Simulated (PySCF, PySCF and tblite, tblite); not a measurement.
# C5H9NSe2: a path driven as rotation about a bond, and NMR exchange, part 2 of 2

PySCF and tblite. Atoms count from 0.

### 8 Barriers, rates and exchange

What the job is given:

```
{"job": {"smiles": "CCC[Se][Se]CC#N", "charge": 0, "mult": 1, "motion": "rotation", "what": "dichalcogenide", "atoms": [3, 4], "drives": [{"terms": [["t", [2, 3, 4, 5], 1.0]], "by": 180, "n": 12}], "study": "path", "level": {"kind": "nmr", "xc": "BHandHLYP", "basis": "pcSseg-1"}, "fields": [100, 200, 700], "first": 1, "seed": 541, "kind": "path"}, "charge": 0, "multiplicity": 1}
C     -2.637638    -1.204962     0.291969
C     -1.930707     0.124964     0.523921
C     -0.683945     0.220569    -0.334820
Se     0.250177     1.949780    -0.013393
Se     2.045532     1.694165    -1.395622
C      3.376608     0.819161    -0.149489
C      2.904027    -0.474301     0.219643
N      2.475327    -1.497724     0.500656
H     -3.526654    -1.272766     0.913890
H     -1.977767    -2.033260     0.539670
H     -2.936572    -1.302714    -0.749433
H     -1.653281     0.214619     1.577240
H     -2.605812     0.951234     0.284537
H     -0.928359     0.182837    -1.397716
H      0.022033    -0.575326    -0.094481
H      4.313570     0.753823    -0.703757
H      3.486463     1.461930     0.725448
```

What it wrote:

```text
stationary points (kcal/mol above the start)
  n  kind          group   xTB      DFT    lowest mode
  0  minimum      C1       0.00     0.00      21.8
  1  saddle       C1       7.88    10.66     -60.5
  2  minimum      C1       0.00     0.00      24.2

GFN2-xTB energies: T/K, barrier G, reaction G (kcal/mol), k forward, k back (1/s)
 150.00     8.19     0.00       7.26       7.33
 200.00     8.35     0.01   6.26e+03   6.36e+03
 250.00     8.52     0.01    3.7e+05   3.78e+05
 298.15     8.70     0.01   5.24e+06   5.37e+06
 350.00     8.90     0.02   4.07e+07   4.18e+07
 400.00     9.09     0.02   1.79e+08   1.85e+08
 500.00     9.51     0.03   1.45e+09    1.5e+09

BHandHLYP/pcSseg-1 + D3(BJ) energies: T/K, barrier G, reaction G (kcal/mol), k forward, k back (1/s)
 150.00    10.98     0.00   0.000628   0.000633
 200.00    11.14     0.01       5.61        5.7
 250.00    11.31     0.01   1.35e+03   1.38e+03
 298.15    11.49     0.01   4.73e+04   4.84e+04
 350.00    11.68     0.02   7.38e+05   7.58e+05
 400.00    11.88     0.02   5.36e+06   5.52e+06
 500.00    12.30     0.03   8.77e+07   9.07e+07
```

Hardware: 1 thread of Arm Neoverse V1, shared host.

Barriers by level (kcal/mol; entropies in cal/(mol K)). Zero-point and thermal terms come from xTB in every row. ΔG‡ leaves symmetry out; the rate counts equivalent paths (a factor of 2); effective ΔG‡, where given, is the barrier that would give that rate by Eyring's equation alone:

```csv
level,ΔE‡,with zero-point,ΔH‡,ΔS‡,ΔG‡ (298 K),ΔE of reaction,k at 298 K (1/s),effective ΔG‡
GFN2-xTB,7.88,7.88,7.28,-4.8,8.70,0.00,5.2e+06,8.29
BHandHLYP/pcSseg-1 + D3(BJ),10.66,10.67,10.07,-4.8,11.49,0.00,4.7e+04,11.08
```

Sites that the driver pairs across this motion, and where their lines would merge (no couplings; faster rotations or exchange between molecules can average them sooner):

```csv
nucleus,sites: shielding (ppm),proton frequency (MHz),spread (Hz),coalescence (K),lines at 298 K
¹H,H13: 29.00; H14: 27.77,100,124,233,1
¹H,H13: 29.00; H14: 27.77,200,247,240,1
¹H,H13: 29.00; H14: 27.77,700,865,254,1
¹H,H15: 29.37; H16: 28.79,100,57,226,1
¹H,H15: 29.37; H16: 28.79,200,115,232,1
¹H,H15: 29.37; H16: 28.79,700,402,245,1
¹H,H11: 30.39; H12: 30.49,100,10,210,1
¹H,H11: 30.39; H12: 30.49,200,21,217,1
¹H,H11: 30.39; H12: 30.49,700,73,228,1
```

### 9 Shieldings, start: BLYP/pcSseg-1

What the job is given:

```
{"job": {"kind": "nmr", "xc": "BLYP", "basis": "pcSseg-1", "pop": false}, "charge": 0, "multiplicity": 1}
C     -2.637638    -1.204962     0.291969
C     -1.930707     0.124964     0.523921
C     -0.683945     0.220569    -0.334820
Se     0.250177     1.949780    -0.013393
Se     2.045532     1.694165    -1.395622
C      3.376608     0.819161    -0.149489
C      2.904027    -0.474301     0.219643
N      2.475327    -1.497724     0.500656
H     -3.526654    -1.272766     0.913890
H     -1.977767    -2.033260     0.539670
H     -2.936572    -1.302714    -0.749433
H     -1.653281     0.214619     1.577240
H     -2.605812     0.951234     0.284537
H     -0.928359     0.182837    -1.397716
H      0.022033    -0.575326    -0.094481
H      4.313570     0.753823    -0.703757
H      3.486463     1.461930     0.725448
```

What it wrote:

```text
coarse grid: 67936 points
cycle   1  E = -5053.1000208125  dE = -1.305e+00  |g| = 1.349e+00  |ddm| = 4.081e+00
cycle   2  E = -5052.5643230114  dE =  5.357e-01  |g| = 1.812e+00  |ddm| = 2.179e+00
cycle   3  E = -5052.9950177888  dE = -4.307e-01  |g| = 1.057e+00  |ddm| = 2.279e+00
cycle   4  E = -5053.2395802238  dE = -2.446e-01  |g| = 2.583e-01  |ddm| = 8.063e-01
cycle   5  E = -5053.2506121864  dE = -1.103e-02  |g| = 1.284e-01  |ddm| = 3.734e-01
cycle   6  E = -5053.2548457457  dE = -4.234e-03  |g| = 3.490e-02  |ddm| = 1.548e-01
cycle   7  E = -5053.2551592498  dE = -3.135e-04  |g| = 7.824e-03  |ddm| = 3.600e-02
cycle   8  E = -5053.2551704425  dE = -1.119e-05  |g| = 3.045e-03  |ddm| = 1.059e-02
cycle   9  E = -5053.2551728971  dE = -2.455e-06  |g| = 9.055e-04  |ddm| = 4.870e-03
final grid: 141528 points
cycle  10  E = -5053.2551736890  dE =  6.787e-07  |g| = 1.984e-03  |ddm| = 5.567e-03
cycle  11  E = -5053.2551681545  dE =  5.534e-06  |g| = 4.811e-03  |ddm| = 8.960e-03
cycle  12  E = -5053.2551746773  dE = -6.523e-06  |g| = 8.267e-04  |ddm| = 6.368e-03
cycle  13  E = -5053.2551748194  dE = -1.421e-07  |g| = 1.481e-04  |ddm| = 5.880e-04
cycle  14  E = -5053.2551748240  dE = -4.608e-09  |g| = 1.686e-05  |ddm| = 1.322e-04
cycle  15  E = -5053.2551748241  dE = -7.640e-11  |g| = 5.048e-06  |ddm| = 2.102e-05
converged SCF energy = -5053.2551748241

GIAO shielding tensors (ppm)
atom      isotropic    diamagn.    paramagn.     s11        s22        s33       span
  0 C      159.608     244.424     -84.816    146.652    151.818    180.355     33.704
  1 C      149.549     248.060     -98.511    136.411    147.972    164.263     27.852
  2 C      126.045     251.922    -125.877     71.463    140.292    166.380     94.917
  3 Se    1246.432    2999.485   -1753.052    977.439   1014.464   1747.393    769.954
  4 Se    1031.415    2999.277   -1967.862    717.937    923.898   1452.409    734.472
  5 C      150.787     253.571    -102.784    125.415    153.296    173.650     48.235
  6 C       56.633     262.583    -205.950    -68.967    -47.453    286.320    355.286
  7 N      -38.941     343.656    -382.597   -208.664   -185.984    277.824    486.487
  8 H       30.398      26.936       3.462     25.908     27.554     37.732     11.824
  9 H       30.649      30.789      -0.139     26.462     29.641     35.845      9.383
 10 H       30.814      29.458       1.355     26.796     29.164     36.481      9.686
 11 H       30.165      32.623      -2.458     24.900     31.380     34.215      9.315
 12 H       30.280      30.858      -0.577     24.998     31.099     34.744      9.746
 13 H       28.817      33.877      -5.060     23.596     29.380     33.476      9.879
 14 H       27.357      36.533      -9.176     19.469     30.803     31.800     12.331
 15 H       29.074      26.526       2.548     23.185     26.422     37.615     14.430
 16 H       28.668      29.700      -1.031     23.946     27.539     34.520     10.574
```

It took 62 s on 1 thread of Arm Neoverse V1, shared host; peak memory 0.94 GiB.

Key values: HOMO -5.57 eV, LUMO -1.96 eV; dipole 1.66 D.

### 10 Single-point energy, saddle of leg 1: BLYP/pcSseg-1

What the job is given:

```
{"job": {"kind": "sp", "xc": "BLYP", "basis": "pcSseg-1", "pop": false}, "charge": 0, "multiplicity": 1}
C     -2.259153    -1.183142     0.617509
C     -1.923388     0.227090     0.147251
C     -0.418529     0.433146     0.123347
Se    -0.017049     2.272435    -0.504597
Se     2.334007     2.257344    -0.736923
C      2.879502     0.422998    -0.148201
C      2.498869    -0.569415    -1.103371
N      2.176481    -1.350652    -1.874435
H     -3.335923    -1.330744     0.621141
H     -1.885610    -1.351564     1.625456
H     -1.811366    -1.921751    -0.043658
H     -2.384256     0.960416     0.814068
H     -2.326365     0.386364    -0.855489
H      0.055042    -0.268436    -0.564956
H      0.001575     0.318178     1.125026
H      3.967717     0.480290    -0.075720
H      2.448447     0.217443     0.833555
```

What it wrote:

```text
coarse grid: 67936 points
cycle   1  E = -5053.0890771507  dE = -1.335e+00  |g| = 1.334e+00  |ddm| = 4.105e+00
cycle   2  E = -5052.5822483912  dE =  5.068e-01  |g| = 1.773e+00  |ddm| = 2.134e+00
cycle   3  E = -5052.9760900005  dE = -3.938e-01  |g| = 1.066e+00  |ddm| = 2.199e+00
cycle   4  E = -5053.2245563941  dE = -2.485e-01  |g| = 2.419e-01  |ddm| = 7.739e-01
cycle   5  E = -5053.2333215627  dE = -8.765e-03  |g| = 1.309e-01  |ddm| = 3.486e-01
cycle   6  E = -5053.2377258391  dE = -4.404e-03  |g| = 3.739e-02  |ddm| = 1.599e-01
cycle   7  E = -5053.2380966885  dE = -3.708e-04  |g| = 8.092e-03  |ddm| = 4.038e-02
cycle   8  E = -5053.2381092370  dE = -1.255e-05  |g| = 2.654e-03  |ddm| = 1.013e-02
cycle   9  E = -5053.2381109949  dE = -1.758e-06  |g| = 9.082e-04  |ddm| = 4.204e-03
final grid: 141528 points
cycle  10  E = -5053.2379550475  dE =  6.366e-07  |g| = 1.895e-03  |ddm| = 4.054e-03
cycle  11  E = -5053.2379509645  dE =  4.083e-06  |g| = 4.353e-03  |ddm| = 7.484e-03
cycle  12  E = -5053.2379558342  dE = -4.870e-06  |g| = 8.281e-04  |ddm| = 5.291e-03
cycle  13  E = -5053.2379559779  dE = -1.438e-07  |g| = 1.156e-04  |ddm| = 5.683e-04
cycle  14  E = -5053.2379559808  dE = -2.834e-09  |g| = 1.543e-05  |ddm| = 1.084e-04
cycle  15  E = -5053.2379559808  dE = -6.185e-11  |g| = 5.655e-06  |ddm| = 2.084e-05
converged SCF energy = -5053.2379559808
```

Wall time 44 s (1 thread of Arm Neoverse V1, shared host); peak memory 0.68 GiB.

Key values: HOMO -4.54 eV, LUMO -2.35 eV; dipole 3.05 D.

### 11 Second level: BLYP/pcSseg-1 + D3(BJ)

The job, as its differences from that of step 8:

```diff
@@ -1,2 +1,2 @@
-{"job": {"smiles": "CCC[Se][Se]CC#N", "charge": 0, "mult": 1, "motion": "rotation", "what": "dichalcogenide", "atoms": [3, 4], "drives": [{"terms": [["t", [2, 3, 4, 5], 1.0]], "by": 180, "n": 12}], "study": "path", "level": {"kind": "nmr", "xc": "BHandHLYP", "basis": "pcSseg-1"}, "fields": [100, 200, 700], "first": 1, "seed": 541, "kind": "path"}, "charge": 0, "multiplicity": 1}
+{"job": {"smiles": "CCC[Se][Se]CC#N", "charge": 0, "mult": 1, "motion": "rotation", "what": "dichalcogenide", "atoms": [3, 4], "drives": [{"terms": [["t", [2, 3, 4, 5], 1.0]], "by": 180, "n": 12}], "study": "path", "level": {"kind": "nmr", "xc": "BLYP", "basis": "pcSseg-1", "wide": true}, "fields": [100, 200, 700], "first": 1, "seed": 541, "kind": "pathvar"}, "charge": 0, "multiplicity": 1}
 C     -2.637638    -1.204962     0.291969
```

What it wrote:

```text
stationary points (kcal/mol above the start)
  n  kind          group   xTB      DFT    lowest mode
  0  minimum      C1       0.00     0.00      21.8
  1  saddle       C1       7.88    10.44     -60.5
  2  minimum      C1       0.00     0.00      24.2

GFN2-xTB energies: T/K, barrier G, reaction G (kcal/mol), k forward, k back (1/s)
 150.00     8.19     0.00       7.26       7.33
 200.00     8.35     0.01   6.26e+03   6.36e+03
 250.00     8.52     0.01    3.7e+05   3.78e+05
 298.15     8.70     0.01   5.24e+06   5.37e+06
 350.00     8.90     0.02   4.07e+07   4.18e+07
 400.00     9.09     0.02   1.79e+08   1.85e+08
 500.00     9.51     0.03   1.45e+09    1.5e+09

BHandHLYP/pcSseg-1 + D3(BJ) energies: T/K, barrier G, reaction G (kcal/mol), k forward, k back (1/s)
 150.00    10.98     0.00   0.000628   0.000633
 200.00    11.14     0.01       5.61        5.7
 250.00    11.31     0.01   1.35e+03   1.38e+03
 298.15    11.49     0.01   4.73e+04   4.84e+04
 350.00    11.68     0.02   7.38e+05   7.58e+05
 400.00    11.88     0.02   5.36e+06   5.52e+06
 500.00    12.30     0.03   8.77e+07   9.07e+07

BLYP/pcSseg-1 + D3(BJ) energies: T/K, barrier G, reaction G (kcal/mol), k forward, k back (1/s)
 150.00    10.76     0.00    0.00133    0.00134
 200.00    10.92     0.01       9.85         10
 250.00    11.09     0.01   2.12e+03   2.16e+03
 298.15    11.26     0.01    6.9e+04   7.06e+04
 350.00    11.46     0.02   1.02e+06   1.05e+06
 400.00    11.66     0.02   7.11e+06   7.32e+06
 500.00    12.08     0.03    1.1e+08   1.14e+08
```

Hardware: 1 thread of Arm Neoverse V1, shared host.

Barriers by level (kcal/mol; entropies in cal/(mol K)). Zero-point and thermal terms come from xTB in every row. ΔG‡ leaves symmetry out; the rate counts equivalent paths (a factor of 2); effective ΔG‡, where given, is the barrier that would give that rate by Eyring's equation alone:

```csv
level,ΔE‡,with zero-point,ΔH‡,ΔS‡,ΔG‡ (298 K),ΔE of reaction,k at 298 K (1/s),effective ΔG‡
GFN2-xTB,7.88,7.88,7.28,-4.8,8.70,0.00,5.2e+06,8.29
BHandHLYP/pcSseg-1 + D3(BJ),10.66,10.67,10.07,-4.8,11.49,0.00,4.7e+04,11.08
BLYP/pcSseg-1 + D3(BJ),10.44,10.45,9.84,-4.8,11.26,0.00,6.9e+04,10.85
```

### 12 Outcome

This closing draws on all 2 parts.

| quantity | value |
| --- | --- |
| barrier (BHandHLYP/pcSseg-1 + D3(BJ)) | ΔE‡ 10.7, ΔG‡(298 K) 11.5 kcal/mol |
| barrier (GFN2-xTB) | ΔE‡ 7.9 kcal/mol |
| rate at 298 K | 4.7e+04 s⁻¹ |
| end of the path | the start, renumbered or mirrored |
| coalescence of ¹H H13 | 254 K at 700 MHz |

**Reading.** DFT puts the top 10.7 kcal/mol above the start (xTB: 7.9); the rate from the DFT barrier is 4.7e+04 s⁻¹ at 298 K. An error of 1.4 kcal/mol changes that rate tenfold. The ¹H lines of H13 and its partners, 865 Hz apart at 700 MHz, merge at 254 K, so by this path alone the exchange at 298 K is fast for them; other paths were not followed. BLYP/pcSseg-1 + D3(BJ) moves the barrier from 10.7 to 10.4 kcal/mol.
